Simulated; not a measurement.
# KNH2 (SMILES [NH2][K]) at 6 levels

We compute a comparison of 6 runs (UPBE/STO-3G, MP2/STO-3G, CCSDT/STO-3G, CCSDTQ/STO-3G, CCSD/STO-3G, CCSD(T)/STO-3G) of KNH2. 

The calculation is run with an electronic-structure code.

54 further runs of the same task are left out: 5 that didn't finish, 49 set aside as unsound or not needed.

## (1) Starting point

KNH2: 4 atoms, total charge 0, spin state singlet. As SMILES, `[NH2][K]`. The H3–N1 distance was set to 2.545 Å, away from the relaxed value. At this shape a bond of the SMILES string is far longer than usual.

Bond lengths: N1–K2 2.387 Å, N1–H4 1.018 Å. Angles: K2–N1–H4 128.4°.

## (2) A single-point energy at UPBE/STO-3G (run 1)

File in.yaml:

```yaml
crystal:
  periodic: [false, false, false]
  atoms:
    - {symbol: N, position_ang: [1.175843, 0.625318, -0.347206]}
    - {symbol: K, position_ang: [3.157043, 0.195418, 0.912994]}
    - {symbol: H, position_ang: [-1.148700, -0.357700, -0.023700]}
    - {symbol: H, position_ang: [1.055443, 1.246218, -1.144706]}
basis:
  gaussian: {orbitals: STO-3G}
hamiltonian: {xc: pbe}
magnetization: {spin_polarized: true, initial_magnetization: 0}
accuracy: high
```

Launch:

```bash
$ dft run in.yaml --threads 1 --pin off --max-ram 2610MiB --events-out events.jsonl --progress --plain --runs-dir runs
```

Standard output:

```text
Warning: RAYON_NUM_THREADS=1 ignored (pool sized by the plan → 1); use --threads N
Functional definition: PBE
  name "PBE"
  parameter kappa = 0.804
  parameter beta = 0.06672455060314922
  exchange = pbe_x(kappa = kappa, mu = beta*pi^2/3)
  correlation = pbe_c(beta = beta)
400 factors; integrals over basis functions are off by at most 1.2e-8 eV
mean field evaluation 1: about -17635.8000 eV, gradient 3.1e1 eV
mean field evaluation 2: about -17541.6850 eV, gradient 8.9e1 eV
mean field evaluation 4: about -17624.1238 eV, gradient 2.8e1 eV
mean field evaluation 8: about -17643.6557 eV, gradient 6.1e-2 eV
mean field evaluation 16: about -17643.7643 eV, gradient 2.0e-3 eV
mean field evaluation 32: about -17645.3938 eV, gradient 3.9e0 eV
mean field -17645.53602377 eV, -648.4614882996 hartree, gradient 7.1e-8 eV, S^2 1.232874; 3 other end points of the search recorded, 0 dependent functions left out
reference -17645.53602630 eV, -648.4614883925 hartree; 14, 14 occupied and 6, 6 virtual orbitals, 400 factors
Total energy: -17645.53602630 eV, -648.4614883925 hartree
```

It took 4.8 s on 1 thread of Arm Neoverse V1, shared host; peak memory 0.15 GiB.

## (3) The energy at MP2/STO-3G (run 2)

File molecule.yaml:

```yaml
crystal:
  periodic: [false, false, false]
  atoms:
    - {symbol: "N", position_ang: [1.175843, 0.625318, -0.347206]}
    - {symbol: K, position_ang: [3.157043, 0.195418, 0.912994]}
    - {symbol: H, position_ang: [-1.148700, -0.357700, -0.023700]}
    - {symbol: H, position_ang: [1.055443, 1.246218, -1.144706]}
basis:
  gaussian:
    orbitals: STO-3G
correlation:
  method: mp2
  frozen_orbitals: {H: 0, K: 5, "N": 1}
accuracy: high
```

Launch:

```bash
$ dft run molecule.yaml --threads 1 --pin off --max-ram 2610MiB --events-out events.jsonl --progress --plain --runs-dir runs
```

Standard output, cut to the lines that bear on the results:

```text
Warning: RAYON_NUM_THREADS=1 ignored (pool sized by the plan → 1); use --threads N
Functional definition: HF
  name "HF"
[...]
400 factors; integrals over basis functions are off by at most 1.2e-8 eV
[...]
mean field -17621.39508891 eV, -647.5743253069 hartree, gradient 2.1e-8 eV, S^2 0.000000; 7 other end points of the search recorded, 0 dependent functions left out; unrestricted orbitals would lower it
unrestricted determinant -17627.40414642 eV, -647.7951540972 hartree, S^2 1.8525
6 core orbitals not correlated: weight in the atoms' cores, before any rotation towards them, 1.000 or more for the frozen orbitals, at most 0.000 for the correlated occupied ones
reference -17621.39508891 eV, -647.5743253069 hartree; 8, 8 occupied and 6, 6 virtual orbitals, 400 factors
second order -3.76269154 eV of doubles, -0.00000000 eV of singles
WARN: the method's energy lies above the unrestricted determinant's, so it is not that of the lowest state
Total energy: -17625.15778045 eV, -647.7126016705 hartree
```

Wall time 0.3 s (1 thread of Arm Neoverse V1, shared host).

Runs 3 to 5 aren't shown in full; the table further down has their settings and results.

## (4) A single-point energy at CCSD(T)/STO-3G (run 6)

File job.yaml:

```yaml
crystal:
  periodic: [false, false, false]
  atoms:
    - {symbol: "N", position_ang: [1.175843, 0.625318, -0.347206]}
    - {symbol: K, position_ang: [3.157043, 0.195418, 0.912994]}
    - {symbol: H, position_ang: [-1.148700, -0.357700, -0.023700]}
    - {symbol: H, position_ang: [1.055443, 1.246218, -1.144706]}
basis:
  gaussian: {orbitals: STO-3G}
correlation: {method: ccsd_t, frozen_orbitals: {H: 0, K: 5, "N": 1}}
accuracy: high
scf: {omitted_lower_state_checks: [cluster_reference, increment]}
```

Launch:

```bash
$ dft run job.yaml --threads 1 --pin off --max-ram 2610MiB --events-out events.jsonl --progress --plain --runs-dir runs
```

Standard output:

```text
Warning: RAYON_NUM_THREADS=1 ignored (pool sized by the plan → 1); use --threads N
[... 14 lines left out ...]
6 core orbitals not correlated: weight in the atoms' cores, before any rotation towards them, 1.000 or more for the frozen orbitals, at most 0.000 for the correlated occupied ones
[... 59 lines left out ...]
WARN: these amplitudes may be one of several solutions (largest doubles amplitude 0.46, level shift 2.76 eV)
Total energy: -17627.73690963 eV, -647.8073829197 hartree
Checks for a lower state left out: cluster_reference, increment
```

Run time: 0.4 s. Hardware: 1 thread of Arm Neoverse V1, shared host.

## (5) The series

| run | level | frozen core orbitals | energy (Eh) | wall time |
| --- | --- | --- | --- | --- |
| 1 | UPBE/STO-3G | – | -648.461488 | 4.8 s |
| 2 | MP2/STO-3G | 6 | -647.712602 | 0.3 s |
| 3 | CCSDT/STO-3G | 6 | -647.799058 | 0.95 s |
| 4 | CCSDTQ/STO-3G | 6 | -647.800380 | 26 s |
| 5 | CCSD/STO-3G | 6 | -647.787441 | 0.51 s |
| 6 | CCSD(T)/STO-3G | 6 | -647.807383 | 0.4 s |

## (6) Summary of results

| quantity | value |
| --- | --- |
| run 6: total energy | -647.80738 Eh |
| run 6: correlation energy (6 core orbitals frozen) | -233.1 mEh |
| run 6: (T) correction | -19.94 mEh |
| run 6: T1 diagnostic | 0.078 |

**Reading.** In runs 5, 6 the T1 diagnostic is large, so a single reference may not serve. In runs 2, 3, 4, 5, 6 the log says that unrestricted orbitals would lower the reference, so the values rest on an unstable closed-shell determinant (other closed-shell runs at this shape may share the fault). In runs 1, 2, 3, 4, 5, 6 the basis is minimal, so the values are rough. Spin contamination of the reference: run 1 ⟨S²⟩ = 1.23. Where it is this large, the reference is a mixture of spin states, and values that rest on it are in doubt. All runs together took 33 s, the longest 26 s.
